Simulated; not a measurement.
# K2Li2C: a trial structure relaxed, part 4 of 4

The task: take a trial cell of K2Li2C to zero force and stress.

DFT PBE, scalar-relativistic, plane waves, PAW. Earlier steps stand in the parts before.

### Step 6. Changing settings: ecutwfc 350 eV, occupations.width 0.025, f_tol 0.001, max_displacement 0.3

Contents of input.yaml:

```yaml
crystal:
  lattice:
    - [5.5128321259, 0.0, 0.0]
    - [-2.7564160629, 4.7742526678, 0.0]
    - [0.0, 0.0, 7.1023600455]
  atoms:
    - { symbol: K, position: [0.3333333333, 0.6666666667, 0.0] }
    - { symbol: K, position: [0.6666666667, 0.3333333333, 0.0] }
    - { symbol: Li, position: [0.0, 0.0, 0.7200179212] }
    - { symbol: Li, position: [0.0, 0.0, 0.2799820788] }
    - { symbol: C, position: [0.0, 0.0, 0.0], spin: 0.55 }
basis:
  ecutwfc: "350 eV"
kpoints:
  mp_grid: { grid: [12, 12, 6] }
hamiltonian:
  xc: pbe
scf:
  occupations: { method: gaussian, width: 0.025 }
output:
  forces: true
  eigenvalues: true
  stress: true
magnetization:
  spin_polarized: true
relax:
  adjacent_minimum: "off"
  f_tol: 0.001
  max_steps: 80
  cell: { stress_tol: 0.05 }
  max_displacement: 0.3
```

On the command line:

```
$ dft run input.yaml --threads 1 --pin off --max-ram 2560MiB --backend cpu --events-out ev --progress --plain --runs-dir out
```

Log:

```text
Warning: basis.ecutwfc = 350 eV is below the records' recommended 420 eV, and the density's cutoff is lower with it unless basis.ecutrho_ratio is high enough to keep the records' density cutoff: compare with a run at a higher cutoff
Warning: RAYON_NUM_THREADS=1 ignored (pool sized by the plan → 1); use --threads N
The last accepted step is kept in <dir> (removed where the run ends without a failure and the disk answers)
Engine: dft, aarch64-unknown-linux-gnu
Pseudopotentials: kind: paw
Pseudopotential: K, paw, valence charge 9, recommended cutoff 420 eV (normal), K.paw
Pseudopotential: Li, paw, valence charge 3, recommended cutoff 420 eV (normal), Li.paw
Pseudopotential: C, paw, valence charge 4, recommended cutoff 420 eV (normal), C.paw
Functional definition: PBE
  parameter kappa = 0.804
  parameter beta = 0.06672455060314922
  exchange = pbe_x(kappa = kappa, mu = beta*pi^2/3)
  correlation = pbe_c(beta = beta)
Crystal: 5 atoms, lattice volume = 186.932 Å³
Basis set: ecut = 350 eV, 2763 PW (Γ), exchange–correlation on 72×72×90 points (8 copies of the dense FFT grid, shifted against one another)
Bands: 20, of which v1, the nominal top of the filled ones, is band 14 counted from 1 (13 counted from 0)
Symmetry: 24 space group operations
Space group: P6/mmm (ITA 191), of the structure as read, at distance tolerance 5.7e-5 Å
Magnetic group: BNS 191.233 (UNI 1463), of the structure as read, at distance tolerance 5.7e-5 Å
k-points: 76 of 864
Non-local potential: K, projectors of the file, l = 0: 3, l = 1: 2, l = 2: 2
Non-local potential: Li, projectors of the file, l = 0: 3, l = 1: 2, l = 2: 1
Non-local potential: C, projectors of the file, l = 0: 2, l = 1: 2, l = 2: 1
PAW form: soft (Blöchl's): semilocal exchange-correlation on the pseudo side does not see the compensation charge
PAW one-centre angular grid: K, 110 points (default); XC on 64 Gauss nodes
PAW one-centre angular grid: Li, 110 points (default); XC on 64 Gauss nodes
PAW one-centre angular grid: C, 110 points (default); XC on 64 Gauss nodes
Initial density: superposition of atomic densities (chi_scale 0.1, normalization cell, long waves kept (reshape's long-wave potential 0.02 eV rms))
Starting moments: Σ|m| = 0.55 μB on 1 of 5 sites
Initial wavefunctions: pseudopotential atomic-orbital guess
Functional: x = pbe(κ = 0.804, μ = 0.2195149727645171), c = pbe(β = 0.06672455060314922)
SCF iter   1: F=—  HF=-3734.190413 eV  |F-HF|=—  |Δ(HF+E_count)|=         —  Δρ=2.73e-2 (↑1.78e-2 ↓2.73e-2)  dr2=1.55e1  dr2_m=4.86e-2  M=0.000 μB ∫|m|=0.255 μB  β_m=0.30  ethr=3.10e-3  ⟨swp⟩=7.2  Hψ=17604  notcnv=0
preconditioner: auto → Resta (q_TF=auto, 1.988 Å⁻¹)  ε∞=3.4  [insulator: Δε(μ)=0.695 eV  Ē_g=4.335 eV  σ=0.025 eV  W_gap=1.00  n_scr=22 (ndim 8)  ℏωp=6.7 eV  f_vac=0.004  D(μ)=0.00/eV (n_scr^D=0)  ε∞_Penn≈3.4]
spin=Collinear: Resta preconditioning applied to the charge; magnetization (m = ρ↑ − ρ↓) channel mixes plain (no charge-response kernel on spin).
SCF iter   2: F=—  HF=-3731.867355 eV  |F-HF|=—  |Δ(HF+E_count)|=    2.32e0  Δρ=1.12e-2 (↑1.12e-2 ↓8.86e-3)  dr2=1.34e0  dr2_m=5.06e-3  M=0.274 μB ∫|m|=0.411 μB  β_m=0.30  ethr=3.10e-3  ⟨swp⟩=3.0  Hψ=5975  notcnv=0  defer=203
preconditioner: auto → Kerker (q_TF=auto, 1.988 Å⁻¹)  [metal: Δε(μ)=0.002 eV  Ē_g=3.043 eV  σ=0.025 eV  W_gap=0.05  n_scr=22 (ndim 8)  ℏωp=6.7 eV  f_vac=0.006  D(μ)=5.24/eV (n_scr^D=34)]
spin=Collinear: Kerker preconditioning applied to the charge; magnetization (m = ρ↑ − ρ↓) channel mixes plain (no charge-response kernel on spin).
SCF iter   3: F=—  HF=-3731.723478 eV  |F-HF|=—  |Δ(HF+E_count)|=   1.44e-1  Δρ=7.05e-3 (↑7.05e-3 ↓5.94e-3)  dr2=1.04e0  dr2_m=2.72e-3  M=0.270 μB ∫|m|=0.405 μB  β_m=0.30  ethr=3.10e-3  ⟨swp⟩=1.4  Hψ=3110  notcnv=0  defer=203
SCF iter   4: F=—  HF=-3731.570666 eV  |F-HF|=—  |Δ(HF+E_count)|=   1.53e-1  Δρ=9.54e-3 (↑3.66e-3 ↓9.54e-3)  dr2=9.22e-1  dr2_m=3.58e-2  M=0.890 μB ∫|m|=0.913 μB  β_m=1.00  ethr=3.10e-3  ⟨swp⟩=2.8  Hψ=4241  notcnv=0  defer=203
SCF iter   5: F=—  HF=-3731.527136 eV  |F-HF|=—  |Δ(HF+E_count)|=   4.35e-2  Δρ=2.18e-3 (↑2.18e-3 ↓2.04e-3)  dr2=8.13e-2  dr2_m=7.66e-4  M=0.831 μB ∫|m|=0.907 μB  β_m=1.00  ethr=3.10e-3  ⟨swp⟩=2.1  Hψ=4545  notcnv=0  defer=168
SCF iter   6: F=—  HF=-3731.531412 eV  |F-HF|=—  |Δ(HF+E_count)|=   4.28e-3  Δρ=2.91e-3 (↑1.95e-3 ↓2.91e-3)  dr2=6.42e-2  dr2_m=7.59e-3  M=1.068 μB ∫|m|=1.138 μB  β_m=1.00  ethr=2.90e-4  ⟨swp⟩=2.4  Hψ=4276  notcnv=0  defer=169
SCF iter   7: F=—  HF=-3731.540883 eV  |F-HF|=—  |Δ(HF+E_count)|=   9.47e-3  Δρ=2.67e-3 (↑1.42e-3 ↓2.67e-3)  dr2=9.09e-2  dr2_m=3.88e-3  M=1.242 μB ∫|m|=1.319 μB  β_m=1.00  ethr=2.29e-4  ⟨swp⟩=2.0  Hψ=3799  notcnv=0  defer=169
SCF iter   8: F=—  HF=-3731.545834 eV  |F-HF|=—  |Δ(HF+E_count)|=   4.95e-3  Δρ=2.12e-3 (↑1.45e-3 ↓2.12e-3)  dr2=9.07e-2  dr2_m=1.69e-3  M=1.352 μB ∫|m|=1.438 μB  β_m=0.30  ethr=2.29e-4  ⟨swp⟩=1.7  Hψ=3359  notcnv=0  defer=169
Mixer restart at iter 8: flushing history
spin-set hold released at iteration 8 (site moments contracting): the magnetisation degrees of freedom join the quasi-Newton model from the next iteration; the mixer history was flushed
SCF iter   9: F=—  HF=-3731.543238 eV  |F-HF|=—  |Δ(HF+E_count)|=   2.60e-3  Δρ=1.11e-3 (↑1.11e-3 ↓5.60e-4)  dr2=2.13e-2  dr2_m=5.61e-4  M=1.309 μB ∫|m|=1.403 μB  β_m=0.39  ethr=2.29e-4  ⟨swp⟩=1.9  Hψ=3212  notcnv=0  defer=170
SCF iter  10: F=—  HF=-3731.544492 eV  |F-HF|=—  |Δ(HF+E_count)|=   1.25e-3  Δρ=8.22e-4 (↑8.22e-4 ↓4.26e-4)  dr2=1.34e-2  dr2_m=3.17e-4  M=1.328 μB ∫|m|=1.426 μB  β_m=0.32  ethr=7.59e-5  ⟨swp⟩=1.8  Hψ=3741  notcnv=0  defer=173
SCF iter  11: F=—  HF=-3731.544808 eV  |F-HF|=—  |Δ(HF+E_count)|=   3.17e-4  Δρ=4.45e-4 (↑4.45e-4 ↓2.97e-4)  dr2=3.74e-3  dr2_m=6.64e-5  M=1.347 μB ∫|m|=1.450 μB  β_m=0.74  ethr=4.79e-5  ⟨swp⟩=2.4  Hψ=4021  notcnv=0  defer=173
SCF iter  12: F=—  HF=-3731.543586 eV  |F-HF|=—  |Δ(HF+E_count)|=   1.22e-3  Δρ=2.73e-4 (↑2.73e-4 ↓1.59e-4)  dr2=1.43e-4  dr2_m=6.07e-5  M=1.378 μB ∫|m|=1.483 μB  β_m=0.87  ethr=1.33e-5  ⟨swp⟩=2.5  Hψ=4637  notcnv=0  defer=170
SCF iter  13: F=—  HF=-3731.544038 eV  |F-HF|=—  |Δ(HF+E_count)|=   4.51e-4  Δρ=2.45e-4 (↑1.55e-4 ↓2.45e-4)  dr2=3.44e-4  dr2_m=5.05e-5  M=1.345 μB ∫|m|=1.450 μB  β_m=0.87  ethr=5.12e-7  ⟨swp⟩=2.0  Hψ=4295  notcnv=0  defer=169
SCF iter  14: F=—  HF=-3731.544222 eV  |F-HF|=—  |Δ(HF+E_count)|=   1.84e-4  Δρ=3.46e-5 (↑3.46e-5 ↓3.12e-5)  dr2=2.56e-6  dr2_m=1.47e-6  M=1.316 μB ∫|m|=1.419 μB  β_m=0.93  ethr=5.12e-7  ⟨swp⟩=2.5  Hψ=5066  notcnv=0  defer=169
SCF iter  15: F=—  HF=-3731.543901 eV  |F-HF|=—  |Δ(HF+E_count)|=   3.20e-4  Δρ=1.35e-5 (↑1.13e-5 ↓1.35e-5)  dr2=5.22e-7  dr2_m=1.73e-7  M=1.316 μB ∫|m|=1.420 μB  β_m=0.97  ethr=9.15e-9  ⟨swp⟩=2.1  Hψ=5289  notcnv=0  defer=169
SCF iter  16: F=—  HF=-3731.543903 eV  |F-HF|=—  |Δ(HF+E_count)|=   2.22e-6  Δρ=4.91e-6 (↑2.73e-6 ↓4.91e-6)  dr2=1.34e-7  dr2_m=1.48e-8  M=1.317 μB ∫|m|=1.421 μB  β_m=0.98  ethr=1.86e-9  ⟨swp⟩=2.2  Hψ=4332  notcnv=0  defer=169
SCF iter  17: F=—  HF=-3731.543903 eV  |F-HF|=—  |Δ(HF+E_count)|=   8.23e-8  Δρ=2.28e-6 (↑1.81e-6 ↓2.28e-6)  dr2=4.77e-8  dr2_m=4.08e-9  M=1.317 μB ∫|m|=1.421 μB  β_m=0.99  ethr=3.57e-10  ⟨swp⟩=10.4  Hψ=11616  notcnv=0
iter 18 did not close the SCF: its close was put off until two iterations running show no level that it waits for move by more than its bar (scf_convergence_deferred on its scf_iter line)
SCF iter  18: F=-3731.543903 eV  HF=-3731.543903 eV  |F-HF|=1.38e-9  |Δ(HF+E_count)|=   9.25e-8  Δρ=8.13e-7 (↑5.90e-7 ↓8.13e-7)  dr2=8.08e-9  dr2_m=1.58e-10  M=1.318 μB ∫|m|=1.422 μB  β_m=1.00  ethr=1.70e-10  ⟨swp⟩=5.0  Hψ=10481  notcnv=0
SCF iter  19: F=-3731.543903 eV  HF=-3731.543903 eV  |F-HF|=2.99e-10  |Δ(HF+E_count)|=  2.83e-10  Δρ=4.99e-7 (↑3.39e-7 ↓4.99e-7)  dr2=1.53e-9  dr2_m=1.93e-10  M=1.318 μB ∫|m|=1.422 μB  ethr=2.88e-11  ⟨swp⟩=1.2  Hψ=7224  notcnv=0
SCF 1 converged in 19 iterations: F = -3731.543903 eV  dr2 = 1.53e-9
relax step   1: F+E_penalty+E_count = -3731.54390347 eV  Δ(F+E_penalty+E_count) = +0.000e0 eV  max|allowed force component| = 4.906e-2 eV/Å  Δτ_max = 0.0000 Å  P = +0.049 GPa  Ω = 186.932 Å³  (19 SCF iters, dr2 threshold 1.00e-7 eV, accepted)
[... 17 lines left out ...]
relax step   2: F+E_penalty+E_count = -3731.54439724 eV  Δ(F+E_penalty+E_count) = -4.938e-4 eV  max|allowed force component| = 2.125e-2 eV/Å  Δτ_max = 0.0052 Å  P = +0.025 GPa  Ω = 186.860 Å³  energy of the carried Pulay correction = +9.015e-5 eV  (8 SCF iters, dr2 threshold 1.50e-7 eV, accepted)
[... 13 lines left out ...]
relax step   3: F+E_penalty+E_count = -3731.54439854 eV  Δ(F+E_penalty+E_count) = -1.303e-6 eV  max|allowed force component| = 3.131e-4 eV/Å  Δτ_max = 0.0023 Å  P = +0.002 GPa  Ω = 186.966 Å³  energy of the carried Pulay correction = -4.360e-5 eV  (8 SCF iters, dr2 threshold 2.82e-8 eV, accepted)
[... 21 lines left out ...]
relax step   4: F+E_penalty+E_count = -3731.54451491 eV  Δ(F+E_penalty+E_count) = -1.164e-4 eV  max|allowed force component| = 2.684e-4 eV/Å  Δτ_max = 0.0000 Å  P = +0.002 GPa  Ω = 186.966 Å³  stress off target by 3.68e-2 GPa  SCF on the basis re-selected at this cell (its energy is not comparable with the rows above)  (16 SCF iters)
basis re-selected at this cell: Δ(F+E_penalty+E_count) = -1.164e-4 eV, ΔP = +0.000 GPa vs the last step (what re-selecting the basis moved, of the pressure what is left beyond the Pulay correction that the steps carried, after the strain that the cell walked since its last selection, with what the two solves' SCF thresholds leave and, on support functions, any second-order correction that the steps lacked; it is no measure of the basis error at this ecutwfc). This SCF's stress stands 3.68e-2 GPa from its target on what of the cell is left free (relax.cell.stress_tol is 5.00e-2 GPa) and its largest allowed force component is 2.68e-4 eV/Å (relax.f_tol is 1.00e-3 eV/Å): within both
SCF converged after 16 iterations
Magnetization: 1.3538 μB (14.6769 up, 13.3231 down)
Absolute magnetization: 1.4578 μB (∫|ρ↑−ρ↓|, with the PAW one-centre terms)
Spin contamination: 0.0416 ħ² per cell (⟨S²⟩ above its minimum at these occupations)
Per-site moments (μB) at R_I (Å): [(0.01329186263957333, 1.3120430475356235), (0.013291862639573233, 1.3120430475356235), (0.018555768229556555, 0.8246224742692342), (0.01855576822955655, 0.824622474269234), (0.5370462138359269, 0.824622474269234)]
Free energy (F): -3731.544515 eV
Harris-Foulkes:  -3731.544515 eV  (|F-HF|=2.73e-12)
Internal energy: -3731.542485 eV  (E = F + TS)
E sigma→0 (E₀):  -3731.543500 eV
Entropy (-TS):   -0.002030 eV (-0.406 meV/atom)
Fermi energy:    1.504746 eV
--- Per-component energies (eV) ---
  E_band       = -470.029141
  E_kinetic    = 631.187170
  E_local      = -2384.787086  (includes V_loc(G=0)·N_el)
  E_nonlocal   = -13.407514
  E_hartree    = 898.132412
  E_xc         = -335.334548
  E_vxc        = -410.975426  (∫ρ·V_xc dr)
  E_paw        = -1703.811425  (= ΣΔE_a)
  E_vpaw       = -88.310917  (= ΣTr[D̂ρ^β])
  E_aug_tail   = -0.000130  (compensation charges beyond the density's cutoff)
  E_ewald      = -823.521364
  E_smearing   = -0.002030  (= −TS)
  E_closure    = -0.000000  (closes the sum)
  Σ components = -3731.544515   (vs F -3731.544515, Δ=0.00e0)
--- Forces (eV/Å), atoms counted from 1 ---
  atom   1  K      0.00000000     0.00000000     0.00000000
  atom   2  K     -0.00000000    -0.00000000    -0.00000000
  atom   3  Li     0.00000000     0.00000000    -0.00026844
  atom   4  Li     0.00000000    -0.00000000     0.00026844
  atom   5  C      0.00000000    -0.00000000     0.00000000
  max |Σ_I F_I| component: 9.83e-18 eV/Å
--- Stress (GPa, compression-positive) ---
       -0.014699       0.000000       0.000000
        0.000000      -0.014699       0.000000
        0.000000       0.000000       0.036805
  P = ⅓ Tr σ = 0.0025 GPa (0.025 kbar)
--- Band table (eV; the first three rows and the last of 152) ---
  k-point 0 ↑: bands = ["-44.8818", "-44.8791", "-30.0509", "-29.8552", "-13.7843", "-13.7843", "-13.5752", "-13.3624", "-13.1502", "-13.1502", "-7.1453", "0.1351", "0.3900", "0.5612", "0.5612", "4.0644", "4.1297", "5.7219", "5.7219", "5.7389"]
  k-point 1 ↑: bands = ["-44.8818", "-44.8791", "-30.0509", "-29.8552", "-13.7843", "-13.7843", "-13.5753", "-13.3624", "-13.1503", "-13.1503", "-7.1451", "0.0303", "0.5663", "0.5663", "0.5856", "3.2726", "4.9191", "5.2162", "5.2162", "5.6156"]
  k-point 2 ↑: bands = ["-44.8818", "-44.8791", "-30.0509", "-29.8552", "-13.7843", "-13.7843", "-13.5755", "-13.3625", "-13.1502", "-13.1502", "-7.1447", "-0.0717", "0.5782", "0.5782", "0.9313", "2.5617", "4.8589", "4.8589", "5.4609", "5.4609"]
  k-point 75 ↓: bands = ["-44.8506", "-44.8483", "-29.9444", "-29.9444", "-13.8951", "-13.4757", "-13.4757", "-13.4620", "-13.4620", "-13.0204", "-5.9218", "0.8113", "1.2158", "1.2158", "2.5378", "2.5378", "2.7613", "4.4857", "4.4857", "5.3391"]
--- Relaxed structure (3 steps of the walk, 3 accepted, 1 SCFs on fresh bases) ---
  F+E_penalty+E_count = -3731.54451491 eV   max|allowed force component| = 2.684e-4 eV/Å   (the final SCF, on the basis selected at the relaxed cell)
  cell:  # Å, volume = 186.9665 Å³
    - [5.5091520486041405, -2.8848162874831652e-11, 0.0]
    - [-2.754576024277087, 4.771065627416692, 0.0]
    - [0.0, 0.0, 7.113176187220882]
  atoms:
    - { symbol: K, position: [0.33333333333333337, 0.6666666666666667, 0.0] }
    - { symbol: K, position: [0.6666666666666667, 0.3333333333333333, 0.0] }
    - { symbol: Li, position: [1.6844082934248308e-35, 3.592774568315072e-36, 0.7189603162510337] }
    - { symbol: Li, position: [6.268925280727968e-35, 2.1220481371599583e-36, 0.2810396837489662] }
    - { symbol: C, position: [1.3015726612245721e-34, 4.298723255379438e-35, 0.0] }
```

Run time: 2.1 min. Hardware: 1 thread of Arm Neoverse V2, shared host; peak memory 0.61 GiB.

| run | ending | energy change | pressure (GPa) | gap (eV) | abs. moment (μB) | force (eV/Å) | cycles | time |
| --- | --- | --- | --- | --- | --- | --- | --- | --- |
| step 5 | converged | 0 | 0.0 | 0.00 | 1.39 | 0.00 | - | 2 min |
| variant | converged | +6.1 meV/atom (σ→0) | 0.0 | 0.00 | 1.46 | 0.00 | - | 2.1 min |

Changing the cutoff, smearing, convergence setting and walk settings moves the energy by +6.1 meV/atom (σ→0 values), and the absolute moment goes from 1.39 to 1.46 μB and the final volume goes from 187.33 to 186.97 Å³. More than one kind of setting changed, and this run alone doesn't tell their shares apart. The log warns that the cutoff is under what these potentials recommend, so the shift holds truncation error.

### Step 7. Outcome

The summary covers parts 1 to 4. Changes of volume or cell count from the first structure of part 1.

```
                              quantity                                                                       value
symmetry at the end (tolerance 0.05 Å)                                                space group P6/mmm (No. 191)
                     conventional cell  a = 5.506 Å, b = 5.506 Å, c = 7.136 Å, α = 90.00°, β = 90.00°, γ = 120.00°
                                volume                                                               37.47 Å³/atom
              energy over the elements                                                               +0.86 eV/atom
                       gap on the mesh                                                                none (metal)
                          total moment                                                                1.28 μB/cell
```

The space group P6/mmm (No. 191) is kept, and the volume per atom grows by 72.9 % from the first guess. With a positive formation energy it can't be a ground state. No finished test with a distortion of lower symmetry is shown, so the end may be a saddle point. Other magnetic orders were not searched.
